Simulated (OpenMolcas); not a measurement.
# CHClGeNO (SMILES O=C=[N][GeH][Cl]): a chain of runs, part 2 of 4

OpenMolcas 26.06. Earlier steps stand in the parts before.

**4. An energy scan at CASPT2(3,3)/ANO-RCC-VDZP (DKH2, RICD fitting, ipea shift 0.25 Eh, pt2 variant SS) (run 3)**

File step3.inp:

```
* CHClGeNO CASPT2
>>> COPY $CurrDir/step2.RasOrb $Project.RasOrb
>>> ForEach K in (1, 2, 3, 4, 5, 6, 7, 8, 9)

&GATEWAY
 Coord
 $CurrDir/point$K.xyz
 Basis
 ANO-RCC-VDZP
 Group
 NoSym
 RICD

&SEWARD

&RASSCF
 FileOrb
 $Project.RasOrb
 Spin
 2
 Nactel
 3 0 0
 Inactive
 34
 Ras2
 3
 OrbListing
 Nothing

&CASPT2
 Imaginary
 0.2
 Frozen
 17
>>> EndDo
```

Started as:

```
export MOLCAS_MEM=1860
pymolcas step3.inp > step3.log
```

The program printed:

```text
--- Start Module: gateway ---

                                              &GATEWAY

                       available to each process: 1.9 GB of memory, 1 thread

++    Symmetry information:
      ---------------------

                    Character Table for C1

                             E
                    a        1  x, y, xy, Rz, z, xz, Ry, yz, Rx, I
--

++    Basis set information:
      ----------------------

      Basis set label: O.ANO-RCC...3S2P1D.

      Electronic valence basis set:
      ------------------
      Associated Effective Charge   8.000000 au
      Associated Actual Charge      8.000000 au
      Nuclear Model: Point charge

      Shell  nPrim  nBasis  Cartesian Spherical Contaminant
         s      14       3        X
         p       9       2        X
         d       4       1                 X

      Basis set label: C.ANO-RCC...3S2P1D.

      Electronic valence basis set:
      ------------------
      Associated Effective Charge   6.000000 au
      Associated Actual Charge      6.000000 au
      Nuclear Model: Point charge

      Shell  nPrim  nBasis  Cartesian Spherical Contaminant
         s      14       3        X
         p       9       2        X
         d       4       1                 X

      Basis set label: N.ANO-RCC...3S2P1D.

      Electronic valence basis set:
      ------------------
      Associated Effective Charge   7.000000 au
      Associated Actual Charge      7.000000 au
      Nuclear Model: Point charge

      Shell  nPrim  nBasis  Cartesian Spherical Contaminant
         s      14       3        X
         p       9       2        X
         d       4       1                 X

      Basis set label: GE.ANO-RCC...5S4P2D.

      Electronic valence basis set:
      ------------------
      Associated Effective Charge  32.000000 au
      Associated Actual Charge     32.000000 au
      Nuclear Model: Point charge

      Shell  nPrim  nBasis  Cartesian Spherical Contaminant
         s      20       5        X
         p      17       4        X
         d      11       2                 X

      Basis set label: CL.ANO-RCC...4S3P1D.

      Electronic valence basis set:
      ------------------
      Associated Effective Charge  17.000000 au
      Associated Actual Charge     17.000000 au
      Nuclear Model: Point charge

      Shell  nPrim  nBasis  Cartesian Spherical Contaminant
         s      17       4        X
         p      12       3        X
         d       5       1                 X

      Basis set label: H.ANO-RCC...2S1P.

      Electronic valence basis set:
      ------------------
      Associated Effective Charge   1.000000 au
      Associated Actual Charge      1.000000 au
      Nuclear Model: Point charge

      Shell  nPrim  nBasis  Cartesian Spherical Contaminant
         s       8       2        X
         p       4       1        X
--

++    Molecular structure info:
      -------------------------

                    ************************************************
                    **** Cartesian Coordinates / bohr, angstrom ****
                    ************************************************

     Center  Label                x              y              z                     x              y              z
        1      O1               0.442408      -3.073092      -4.151600              0.234112      -1.626210      -2.196932
        2      C2              -0.062149      -1.944736      -2.336707             -0.032888      -1.029110      -1.236532
        3      N3              -0.690105      -0.875718      -0.424871             -0.365188      -0.463410      -0.224832
        4      GE4              0.107170       1.999689       1.321425              0.056712       1.058190       0.699268
        5      CL5              3.679108       1.844751       2.140682              1.946900       0.976200       1.132800
        6      H6              -1.412926       1.842086       3.818887             -0.747688       0.974790       2.020868

                    ***************************************
                    *    InterNuclear Distances / bohr    *
                    ***************************************

               1 O1            2 C2            3 N3            4 GE4           5 CL5           6 H6
    1 O1       0.000000
    2 C2       2.195814        0.000000
    3 N3       4.472085        2.278650        0.000000
    4 GE4      7.469906        5.382294        3.457335        0.000000
    5 CL5      8.617088        6.957314        5.750916        3.667959        0.000000
    6 H6       9.546198        7.352275        5.091013        2.927942        5.361454        0.000000

                    *******************************************
                    *    InterNuclear Distances / angstrom    *
                    *******************************************

               1 O1            2 C2            3 N3            4 GE4           5 CL5           6 H6
    1 O1       0.000000
    2 C2       1.161975        0.000000
    3 N3       2.366525        1.205810        0.000000
    4 GE4      3.952904        2.848187        1.829543        0.000000
    5 CL5      4.559967        3.681652        3.043254        1.941001        0.000000
    6 H6       5.051630        3.890657        2.694048        1.549400        2.837159        0.000000

                    **************************************
                    *    Valence Bond Angles / degree    *
                    **************************************
                          Atom centers                 Phi
                      1 O1       2 C2       3 N3       176.26
--

[... 152 lines left out ...]
      Note: transformation to natural orbitals
[... 8 lines left out ...]
      Natural orbitals and occupation numbers for root  1
[... 20 lines left out ...]
      Final state energy(ies):
[... 118 lines left out ...]
      Natural orbitals for root   1 are written to the RASORB.1 file
[... 72 lines left out ...]
 Compute H0 matrices for state    1
[... 33 lines left out ...]
      Reference weight:           0.79235
[... 319 lines left out ...]
      Convergence after 20 iterations
[... 12 lines left out ...]
      conf/sym  111     Coeff  Weight
[... 14 lines left out ...]
      RASSCF energy for state  1                  -2725.91732447
[... 42 lines left out ...]
      Dipole Moment (debye):
[... 140 lines left out ...]
      Imaginary shift                            0.20
[... 50 lines left out ...]
      Total energy:           -2726.7695323716
[... 310 lines left out ...]
                                         RASSCF iterations: Energy and convergence statistics
[... 22 lines left out ...]
      energy=   -2725.911370
[... 12 lines left out ...]
++    Final optimization conditions:
[... 17 lines left out ...]
      Von Neumann Entropy (Root   1) =  0.60083
[... 127 lines left out ...]
 ###    WARNING: User changed nr of frozen orbitals.                         ###
[... 88 lines left out ...]
      Reference energy:       -2725.9113696276
[... 246 lines left out ...]
      Nuclear repulsion energy =  355.19448072
[... 89 lines left out ...]
      printout of CI-coefficients larger than  0.05 for root  1
[... 11 lines left out ...]
      *                                                    Final results                                                     *
[... 19 lines left out ...]
::    RASSCF root number  1 Total energy:  -2725.88649877
[... 116 lines left out ...]
      Spin density orbitals for root   1 are written to the SPDORB.1 file
[... 97 lines left out ...]
  FINAL CASPT2 RESULT:
[... 30 lines left out ...]
::    CASPT2 Root  1     Total energy:  -2726.73607531
[... 304 lines left out ...]
      Note: transformation to natural orbitals
[... 12 lines left out ...]
      Natural orbitals and occupation numbers for root  1
[... 20 lines left out ...]
      Final state energy(ies):
[... 94 lines left out ...]
      Imaginary shift                            0.20
[... 49 lines left out ...]
      Total energy:           -2726.7004629959
[... 310 lines left out ...]
                                         RASSCF iterations: Energy and convergence statistics
[... 22 lines left out ...]
      energy=   -2725.846656
[... 11 lines left out ...]
++    Final optimization conditions:
[... 17 lines left out ...]
      Von Neumann Entropy (Root   1) =  0.63907
[... 128 lines left out ...]
 ###    WARNING: User changed nr of frozen orbitals.                         ###
[... 89 lines left out ...]
      Reference energy:       -2725.8466560292
[... 246 lines left out ...]
      Nuclear repulsion energy =  303.78716386
[... 89 lines left out ...]
      printout of CI-coefficients larger than  0.05 for root  1
[... 9 lines left out ...]
      *                                                    Final results                                                     *
[... 19 lines left out ...]
::    RASSCF root number  1 Total energy:  -2725.84688445
[... 117 lines left out ...]
      Spin density orbitals for root   1 are written to the SPDORB.1 file
[... 99 lines left out ...]
  FINAL CASPT2 RESULT:
[... 30 lines left out ...]
::    CASPT2 Root  1     Total energy:  -2726.67708234
[... 304 lines left out ...]
      Note: transformation to natural orbitals
[... 8 lines left out ...]
      Natural orbitals and occupation numbers for root  1
[... 20 lines left out ...]
      Final state energy(ies):
[... 119 lines left out ...]
      Natural orbitals for root   1 are written to the RASORB.1 file
[... 72 lines left out ...]
 Compute H0 matrices for state    1
[... 35 lines left out ...]
      Reference weight:           0.79590
[... 319 lines left out ...]
      Convergence after  8 iterations
[... 12 lines left out ...]
      conf/sym  111     Coeff  Weight
[... 14 lines left out ...]
      RASSCF energy for state  1                  -2725.84653831
[... 42 lines left out ...]
      Dipole Moment (debye):
[... 72 lines left out ...]
      NBO located      1.000 non-bonded electrons on atom GE4
      NBO located      1.000 non-bonded electrons on atom GE4
      NBO located      1.000 non-bonded electrons on atom CL5
      NBO located      1.000 non-bonded electrons on atom CL5
      NBO located      1.000 non-bonded electrons on atom CL5
      NBO located      1.000 non-bonded electrons on atom CL5
      NBO located      1.000 non-bonded electrons on atom CL5
      NBO located      1.000 non-bonded electrons on atom CL5
      The remaining    9.558 electrons are to be considered as diffuse
--

--

      Average orbitals are written to the RASORB file
      Natural orbitals for root   1 are written to the RASORB.1 file
      Spin density orbitals for root   1 are written to the SPDORB.1 file

--- Stop Module: rasscf /rc=_RC_ALL_IS_WELL_ ---
--- Module rasscf spent 3 seconds ---

--- Start Module: caspt2 ---

                                              &CASPT2

                       available to each process: 1.9 GB of memory, 1 thread

 ###############################################################################
 ###    WARNING: User changed nr of frozen orbitals.                         ###
 ###############################################################################

++    Wave function specifications:
      -----------------------------

      Number of closed shell electrons          34
      Number of electrons in active shells       3
      Max number of holes in RAS1 space          0
      Max number of electrons in RAS3 space      0
      Number of inactive orbitals               17
      Number of active orbitals                  3
      Number of secondary orbitals              55
      Spin quantum number                      0.5
      State symmetry                             1
      Number of CSFs                             8
      Number of CASSCF root(s) available         1
      CASPT2 state passed to geometry opt.       1
      A file JOBMIX will be created
      This is a CASSCF or RASSCF reference function
--

++    Orbital specifications:
      -----------------------

      Symmetry species                           1
                                                 a
      Frozen orbitals                           17
      Inactive orbitals                         17
      Active orbitals                            3
      Secondary orbitals                        55
      Deleted orbitals                           0
      Number of basis functions                 92
--

++    CASPT2 specifications:
      ----------------------

      Type of calculation                        SS-CASPT2
      Fock operator                              state-specific
      IPEA shift                                 0.25
      Real shift                                 0.00
      Imaginary shift                            0.20
      The input orbitals will be transformed to quasi-canonical
--

--------------------------------------------------------------------------------
 Estimated memory requirements:
  POLY3 :                   250248
  RHS:                      743740
  SIGMA :                   721240
  PRPCTL:                        0
 Available workspace:    232485428

++ CASPT2 computation for group   1

********************************************************************************
 Multi-State initialization phase begins for group   1
--------------------------------------------------------------------------------
********************************************************************************
 Compute H0 matrices for state    1
--------------------------------------------------------------------------------
--------------------------------------------------------------------------------
 H0 matrices have been computed.

********************************************************************************
  CASPT2 EQUATION SOLUTION
--------------------------------------------------------------------------------

  Total nr of CASPT2 parameters:
   Before reduction:      673335
   After  reduction:      662285

 Variance of |WF0>:       3.6122144378

 The contributions to the second order correlation energy in atomic units.
-----------------------------------------------------------------------------------------------------------------------------
  IT.      VJTU        VJTI        ATVX        AIVX        VJAI        BVAT        BJAT        BJAI        TOTAL       RNORM
-----------------------------------------------------------------------------------------------------------------------------
   1    -0.000000   -0.000558   -0.000001   -0.011270   -0.023124   -0.006669   -0.049699   -0.732503   -0.823823    0.009005
   2    -0.000000   -0.000602   -0.000001   -0.011369   -0.023329   -0.006848   -0.049837   -0.733041   -0.825028    0.001970
   3    -0.000000   -0.000608   -0.000001   -0.011371   -0.023345   -0.006850   -0.049822   -0.733041   -0.825039    0.000572
   4    -0.000000   -0.000610   -0.000001   -0.011369   -0.023336   -0.006846   -0.049814   -0.733010   -0.824987    0.000147
   5    -0.000000   -0.000610   -0.000001   -0.011369   -0.023335   -0.006846   -0.049815   -0.733009   -0.824985    0.000038
   6    -0.000000   -0.000610   -0.000001   -0.011369   -0.023335   -0.006846   -0.049815   -0.733011   -0.824989    0.000007
   7    -0.000000   -0.000610   -0.000001   -0.011369   -0.023335   -0.006846   -0.049815   -0.733011   -0.824989    0.000002
-----------------------------------------------------------------------------------------------------------------------------

  FINAL CASPT2 RESULT:

      Reference energy:       -2725.8465383032
      E2 (Non-variational):      -0.8249885809
      Shift correction:          -0.0040536763
      E2 (Variational):          -0.8290422572
      Total energy:           -2726.6755805604
      Residual norm:              0.0000003020
      Reference weight:           0.79591

      Contributions to the CASPT2 correlation energy
      Active & Virtual Only:         -0.0068468007
      One Inactive Excited:          -0.0611848041
      Two Inactive Excited:          -0.7569569761

++ Denominators, etc.
--------------------------------------------------------------------------------------------------------------
 Report on small energy denominators, large coefficients, and large energy contributions.
CASE  SYMM ACTIVE-MIX  NON-ACTIVE INDICES          DENOMINATOR     RHS VALUE       COEFFICIENT     CONTRIBUTION
VJTU     1  Mu1.0001  In1.031                       0.27103505     -0.00001798      0.00003833     -0.00000000
VJTU     1  Mu1.0001  In1.032                       0.27085341      0.00000695     -0.00001652     -0.00000000
VJTU     1  Mu1.0001  In1.033                       0.23833045      0.00001191     -0.00003163     -0.00000000
[... 34 lines of this table left out ...]
BJAIM    1  Se1.040 In1.033 Se1.040 In1.034         1.38961909     -0.09093179      0.06456703     -0.00587120
--

   (Skipping property calculation,
    use PROP keyword to activate)
--

  Total CASPT2 energies:
::    CASPT2 Root  1     Total energy:  -2726.67558056

  A NEW JOBIPH FILE NAMED 'JOBMIX' IS PREPARED.
********************************************************************************
--- Stop Module: caspt2 /rc=_RC_ALL_IS_WELL_ ---
--- Module caspt2 spent 1 second ---

>>> END FOREACH

.##################.
.# Happy landing! #.
.##################.

    Timing: Wall=127.76 User=116.56 System=11.05
```

It took 2.1 min on 1 thread of Arm Neoverse V1, shared host; peak memory 0.24 GiB.

The scan, from its lowest point:

| Cl5–Ge4 (Å) | energy (kJ/mol) |
| --- | --- |
| 1.941 | 55.1 |
| 2.157 | 0.0 |
| 2.372 | 18.8 |
| 2.696 | 87.8 |
| 3.127 | 181.3 |
| 3.666 | 237.2 |
| 4.313 | 242.7 |
| 5.176 | 245.4 |
| 6.470 | 246.7 |

[end of part 2 of 4]
